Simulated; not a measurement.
**Mo (hcp type): how the settings move a single-point run**

How sensitive is a single-point run of Mo (hcp type) to its settings? A reference run comes first, then one run with altered input.

Method: reference: DFT, PBE, all-electron PAW with datasets made for the crystal, scalar-relativistic.

## (1) The starting structure

The structure is hexagonal, space group P6_3/mmc (No. 194). The conventional cell has a = 2.758 Å, b = 2.758 Å, c = 4.892 Å, α = 90.00°, β = 90.00°, γ = 120.00°. Around Mo (site symmetry -6m2) lie 12 Mo at 2.76 to 2.92 Å.

As a file:

```
CELL_PARAMETERS angstrom
2.75806 0.00000 0.00000
-1.37903 2.38855 0.00000
0.00000 0.00000 4.89188
ATOMIC_POSITIONS crystal
Mo 0.33333 0.66667 0.25000
Mo 0.66667 0.33333 0.75000
```

## (2) Reference

Input file input.yaml:

```yaml
crystal:
  lattice:
    - [2.7580637392, 0.0, 0.0]
    - [-1.3790318696, 2.3885532634, 0.0]
    - [0.0, 0.0, 4.8918777128]
  atoms:
    - { symbol: Mo, position: [0.3333333333, 0.6666666667, 0.25] }
    - { symbol: Mo, position: [0.6666666667, 0.3333333333, 0.75] }
kpoints:
  mp_grid: { grid: [15, 15, 8] }
scf:
  occupations: { method: fermi_dirac, width: 0.08 }
hamiltonian:
  xc: pbe
  pseudopotentials: { kind: all_electron, datasets: crystal }
output:
  forces: true
  stress: true
  eigenvalues: true
```

Run with:

```console
> dft run input.yaml --threads 1 --pin off --max-ram 2048MiB --backend cpu --events-out ev --progress --plain --runs-dir out
```

The main lines of its log:

```text
[...]
Basis set: ecut = 300 eV, 373 PW (Γ), exchange–correlation on 32×32×60 points (8 copies of the dense FFT grid, shifted against one another)
[...]
k-points: 135 of 1800
[...]
SCF iter   1: F=—  HF=-220356.372659 eV  |F-HF|=—  |Δ(HF+E_count)|=         —  Δρ=1.21e-1  dr2=4.90e0  ethr=3.97e-2  ⟨swp⟩=2.0  Hψ=10525  notcnv=0
preconditioner: auto → none  [metal: Δε(μ)=0.017 eV  Ē_g=7.085 eV  σ=0.080 eV  W_gap=0.05  n_scr=2 (ndim 8)  ℏωp=22.7 eV  f_vac=0.000  D(μ)=2.32/eV (n_scr^D=22)  sad-step TF]
SCF iter   2: F=—  HF=-220355.475838 eV  |F-HF|=—  |Δ(HF+E_count)|=   8.97e-1  Δρ=6.84e-2  dr2=1.58e0  ethr=3.97e-2  ⟨swp⟩=2.0  Hψ=3510  notcnv=0
[...]
SCF iter   7: F=—  HF=-220354.847760 eV  |F-HF|=—  |Δ(HF+E_count)|=   1.80e-6  Δρ=3.13e-5  dr2=1.83e-7  ethr=6.98e-8  ⟨swp⟩=2.2  Hψ=2746  notcnv=0
SCF iter   8: F=-220354.847760 eV  HF=-220354.847760 eV  |F-HF|=7.39e-9  |Δ(HF+E_count)|=   1.47e-7  Δρ=9.77e-6  dr2=2.47e-8  ethr=1.52e-9  ⟨swp⟩=3.0  Hψ=3329  notcnv=0
[...]
SCF converged after 8 iterations
Free energy (F): -220354.847761 eV
[...]
E sigma→0 (E₀):  -220354.820872 eV
[...]
Fermi energy:    22.337327 eV
[...]
  P = ⅓ Tr σ = 0.0209 GPa (0.209 kbar)
[...]
```

Wall time 13 s (1 thread of Arm Neoverse V1, shared host); peak memory 0.54 GiB.

## (3) Changing settings: mixing.algorithm broyden, mixing.beta 0.1, mixing.ndim 4, xc_grid 4

Edit input.yaml of step 2 so:

```diff
@@ -12,2 +12,3 @@
   occupations: { method: fermi_dirac, width: 0.08 }
+  mixing: { algorithm: broyden, beta: 0.1, ndim: 4 }
 hamiltonian:
@@ -19 +20,3 @@
   eigenvalues: true
+basis:
+  xc_grid: 4
```

Run with:

```console
> dft run input.yaml --threads 1 --pin off --max-ram 2048MiB --backend cpu --events-out ev --progress --plain --runs-dir out
```

What it wrote:

```text
hamiltonian.pseudopotentials.datasets: crystal makes datasets for this crystal and solves the spheres of its atoms anew in each pass: cutoff 300.0 eV, the density's 1200.0 eV; for an error of 0.50 meV an atom under PBE, 1.0 meV for the cell; an energy difference from a run of another recipe may be off by several times the error for the cell, under r2SCAN by more, where some 0.1 meV an atom stays at smaller errors; Mo in spheres of 1.376 Å, 6 of its electrons in bands, 8 on its site; only band paths and densities of states list, in semicore columns, the levels of the semicore shells that are solved separately: 4s of Mo, 4p of Mo
band count auto-derived: 13 (N_el = 12.0; filled up to band 6; 10 by the electrons, moments and atoms)
Engine: dft
Pseudopotentials: kind: all_electron
Pseudopotential: Mo, paw, valence charge 14, recommended cutoff 300 eV (normal), Koelling and Harmon's equation, gaussian nucleus
Functional definition: PBE
  parameter kappa = 0.804
  parameter beta = 0.06672455060314922
  exchange = pbe_x(kappa = kappa, mu = beta*pi^2/3)
  correlation = pbe_c(beta = beta)
Crystal: 2 atoms, lattice volume = 32.227 Å³
Basis set: ecut = 300 eV, 373 PW (Γ), exchange–correlation on 64×64×120 points (64 copies of the dense FFT grid, shifted against one another)
Bands: 13, of which v1, the nominal top of the filled ones, is band 6 counted from 1 (5 counted from 0)
Symmetry: 24 space group operations
Space group: P63/mmc (ITA 194), of the structure as read, at distance tolerance 3.2e-5 Å
k-points: 135 of 1800
Non-local potential: Mo, projectors of the file, l = 0: 1, l = 1: 1, l = 2: 2
PAW form: soft (Blöchl's): semilocal exchange-correlation on the pseudo side does not see the compensation charge
PAW one-centre angular grid: Mo, 590 points (default); XC on its mesh's 1883 points in the sphere
Initial density: superposition of atomic densities (neutral atoms: chi_scale 0, normalization atom)
Initial wavefunctions: pseudopotential atomic-orbital guess
Functional: x = pbe(κ = 0.804, μ = 0.2195149727645171), c = pbe(β = 0.06672455060314922)
iter 1 solved again at ethr=3.97e-2 eV; its pass at ethr=1.00e-1 eV (dr2=4.76e0 eV) is discarded
SCF iter   1: F=—  HF=-220356.372658 eV  |F-HF|=—  |Δ(HF+E_count)|=         —  Δρ=1.21e-1  dr2=4.90e0  ethr=3.97e-2  ⟨swp⟩=2.0  Hψ=10525  notcnv=0
preconditioner: auto → none  [metal: Δε(μ)=0.017 eV  Ē_g=7.085 eV  σ=0.080 eV  W_gap=0.05  n_scr=2 (ndim 4)  ℏωp=22.7 eV  f_vac=0.000  D(μ)=2.32/eV (n_scr^D=22)  sad-step TF]
SCF iter   2: F=—  HF=-220356.168298 eV  |F-HF|=—  |Δ(HF+E_count)|=   2.04e-1  Δρ=1.10e-1  dr2=4.07e0  ethr=3.97e-2  ⟨swp⟩=2.0  Hψ=3510  notcnv=0  κ⁻¹=1.0e0(r=1)
iter 3 solved again at ethr=2.06e-4 eV; its pass at ethr=3.39e-2 eV (dr2=2.47e-2 eV) is discarded
SCF iter   3: F=—  HF=-220354.660466 eV  |F-HF|=—  |Δ(HF+E_count)|=    1.51e0  Δρ=9.72e-3  dr2=1.87e-2  ethr=2.06e-4  ⟨swp⟩=3.1  Hψ=9307  notcnv=0  defer=6  κ⁻¹=4.6e-6(r=2)
eigensolver tolerance schedule: the retry pair's looser diagonalisation over-reported the residual by 0.32 of it (diagonalisation noise at 0.32 of the residual, at the tolerance the schedule requests for it); recorded, not acted on — ethr = c·dr2/N_el stays at c = 1.0e-1
SCF iter   4: F=—  HF=-220354.800759 eV  |F-HF|=—  |Δ(HF+E_count)|=   1.40e-1  Δρ=6.34e-3  dr2=6.17e-3  ethr=1.56e-4  ⟨swp⟩=3.1  Hψ=4577  notcnv=0  defer=2  κ⁻¹=3.0e-6(r=3)
SCF iter   5: F=—  HF=-220354.853418 eV  |F-HF|=—  |Δ(HF+E_count)|=   5.27e-2  Δρ=3.62e-3  dr2=1.78e-3  ethr=5.15e-5  ⟨swp⟩=3.3  Hψ=4670  notcnv=0  defer=1  κ⁻¹=2.6e-6(r=4)
SCF iter   6: F=—  HF=-220354.847450 eV  |F-HF|=—  |Δ(HF+E_count)|=   5.97e-3  Δρ=9.08e-4  dr2=1.65e-4  ethr=1.48e-5  ⟨swp⟩=3.0  Hψ=3032  notcnv=0  κ⁻¹=2.1e-6(r=4)
SCF iter   7: F=—  HF=-220354.847871 eV  |F-HF|=—  |Δ(HF+E_count)|=   4.21e-4  Δρ=8.39e-4  dr2=1.77e-4  ethr=1.38e-6  ⟨swp⟩=2.7  Hψ=4247  notcnv=0  defer=3  κ⁻¹=2.1e-6(r=4)
SCF iter   8: F=—  HF=-220354.847848 eV  |F-HF|=—  |Δ(HF+E_count)|=   2.26e-5  Δρ=7.49e-4  dr2=1.40e-4  ethr=1.38e-6  ⟨swp⟩=2.0  Hψ=2713  notcnv=0  defer=2  κ⁻¹=9.8e-5(r=4)
SCF iter   9: F=—  HF=-220354.847762 eV  |F-HF|=—  |Δ(HF+E_count)|=   8.58e-5  Δρ=1.46e-4  dr2=5.45e-6  ethr=1.17e-6  ⟨swp⟩=2.1  Hψ=2722  notcnv=0  κ⁻¹=9.6e-6(r=4)
SCF iter  10: F=—  HF=-220354.847763 eV  |F-HF|=—  |Δ(HF+E_count)|=   7.57e-7  Δρ=1.27e-4  dr2=4.12e-6  ethr=4.55e-8  ⟨swp⟩=2.1  Hψ=2726  notcnv=0  κ⁻¹=3.2e-5(r=4)
SCF iter  11: F=—  HF=-220354.847759 eV  |F-HF|=—  |Δ(HF+E_count)|=   3.59e-6  Δρ=2.56e-5  dr2=1.01e-7  ethr=3.44e-8  ⟨swp⟩=3.0  Hψ=3550  notcnv=0  defer=1  κ⁻¹=1.2e-5(r=4)
SCF iter  12: F=—  HF=-220354.847759 eV  |F-HF|=—  |Δ(HF+E_count)|=   8.63e-8  Δρ=2.47e-5  dr2=1.61e-7  ethr=8.43e-10  ⟨swp⟩=3.0  Hψ=3664  notcnv=0  κ⁻¹=7.2e-6(r=4)
SCF iter  13: F=—  HF=-220354.847760 eV  |F-HF|=—  |Δ(HF+E_count)|=   1.11e-7  Δρ=1.68e-5  dr2=3.97e-8  ethr=8.43e-10  ⟨swp⟩=2.3  Hψ=2752  notcnv=0  κ⁻¹=9.7e-4(r=4)
SCF iter  14: F=-220354.847760 eV  HF=-220354.847760 eV  |F-HF|=2.99e-8  |Δ(HF+E_count)|=   8.15e-7  Δρ=1.02e-5  dr2=3.36e-8  ethr=3.31e-10  ⟨swp⟩=3.7  Hψ=3861  notcnv=0
SCF 1 converged in 14 iterations: F = -220354.847761 eV  dr2 = 3.36e-8
  Residual-converged pass: ⟨swp⟩=3.1  Hψ=3354  notcnv=0  max |occ|·‖R‖ = 5.2e-6 eV (tolerance 5.3e-6 eV)  dr2=3.39e-8  dr2_onsite=3.41e-8  max |Δocc| = 6.3e-10
SCF converged after 14 iterations
Stability not checked: this state was not tested for a lower state beside it, because the mixer in use, unlike msr1, does not test its closes by its own steps (another_mixer; see scf.mixing.algorithm and scf.lower_state_search)
Free energy (F): -220354.847761 eV
Harris-Foulkes:  -220354.847761 eV  (|F-HF|=2.99e-8)
Internal energy: -220354.793984 eV  (E = F + TS)
E sigma→0 (E₀):  -220354.820872 eV
Entropy (-TS):   -0.053776 eV (-26.888 meV/atom)
Past the cutoff: the bands carry plane waves up to 1.75 times it, of which those up to 1.5 times it add -0.000139 eV an atom, each by itself; the spheres take 0.000090 eV an atom off the energy for waves past 1.75 times it
By the cutoff:   a pressure is off by up to 0.005 GPa (1.2 times the spheres' own share and the shells' term, over an atom's volume, and 0.004 GPa: a bound that held against runs at twice the plane waves)
Past the cutoffs: a stress includes 0.0021 GPa for waves and charges beyond them, in addition to the slope of what the spheres take
In the spheres:  the bands' charges fall short by 3.9e-7 e at most (sound up to 1e-3), those of shells solved beside the bands by 4.5e-7 e (sound up to 5e-4)
Fermi energy:    22.337416 eV
--- Per-component energies (eV) ---
  The terms above E_closure are by the made datasets' own strengths, without shells solved beside the bands.
--- Forces (eV/Å), atoms counted from 1 ---
  atom   1  Mo     0.00000000     0.00000000     0.00000000
  atom   2  Mo    -0.00000000    -0.00000000    -0.00000000
  max |Σ_I F_I| component: 4.63e-18 eV/Å
--- Stress (GPa, compression-positive) ---
        0.012422      -0.000000      -0.000000
       -0.000000       0.012422      -0.000000
       -0.000000      -0.000000       0.037988
  P = ⅓ Tr σ = 0.0209 GPa (0.209 kbar)
  It holds what live shells' own plane waves past their cutoff add
--- Band table (eV; the first three rows and the last of 135) ---
  k-point 0: bands = ["15.5349", "17.6471", "20.6573", "21.7068", "21.7068", "22.2035", "22.2035", "22.9522", "23.7836", "23.7836", "25.6992"]
  k-point 1: bands = ["15.6757", "17.6608", "20.6045", "21.6867", "21.6867", "22.1527", "22.1527", "22.5997", "23.9041", "23.9041", "25.6773"]
  k-point 2: bands = ["16.0738", "17.6704", "20.4777", "21.6566", "21.6566", "21.7875", "22.0238", "22.0238", "24.2198", "24.2198", "25.5859"]
  k-point 134: bands = ["19.2994", "19.2994", "19.7924", "19.7924", "21.2300", "21.2300", "22.7426", "22.7426", "25.7638", "25.7638", "31.7463"]
```

It took 18 s on 1 thread of Arm Neoverse V1, shared host; peak memory 0.56 GiB.

Changing the mixing and numerical grids hardly moves the energy: 0.0 meV/atom.

## (4) Side by side

| run | ending | energy change | pressure (GPa) | gap (eV) | force (eV/Å) | cycles | time |
| --- | --- | --- | --- | --- | --- | --- | --- |
| reference | converged | 0 | 0.0 | 0.00 | 0.00 | 8 | 13 s |
| 1: mixing.algorithm broyden, mixing.beta 0.1, mixing.ndim 4, xc_grid 4 | converged | 0.0 meV/atom | 0.0 | 0.00 | 0.00 | 14 | 18 s |

Residual by cycle in the longest SCF loop of each run; runs are numbered as in the table. The quantity is the density residual dr2, in eV.

| cycle | reference | run 1 |
| --- | --- | --- |
| 1 | 4.9 | 4.9 |
| 2 | 1.58 | 4.07 |
| 3 | 0.112 | 0.0187 |
| 5 | 2.1e-4 | 0.00178 |
| 6 | 8.4e-6 | 1.6e-4 |
| 7 | 1.8e-7 | 1.8e-4 |
| 8 | 2.5e-8 | 1.4e-4 |
| 9 | - | 5.5e-6 |
| 10 | - | 4.1e-6 |
| 12 | - | 1.6e-7 |
| 13 | - | 4.0e-8 |
| 14 | - | 3.4e-8 |

**Reading.** Changing the mixing and numerical grids hardly moves the energy: 0.0 meV/atom.
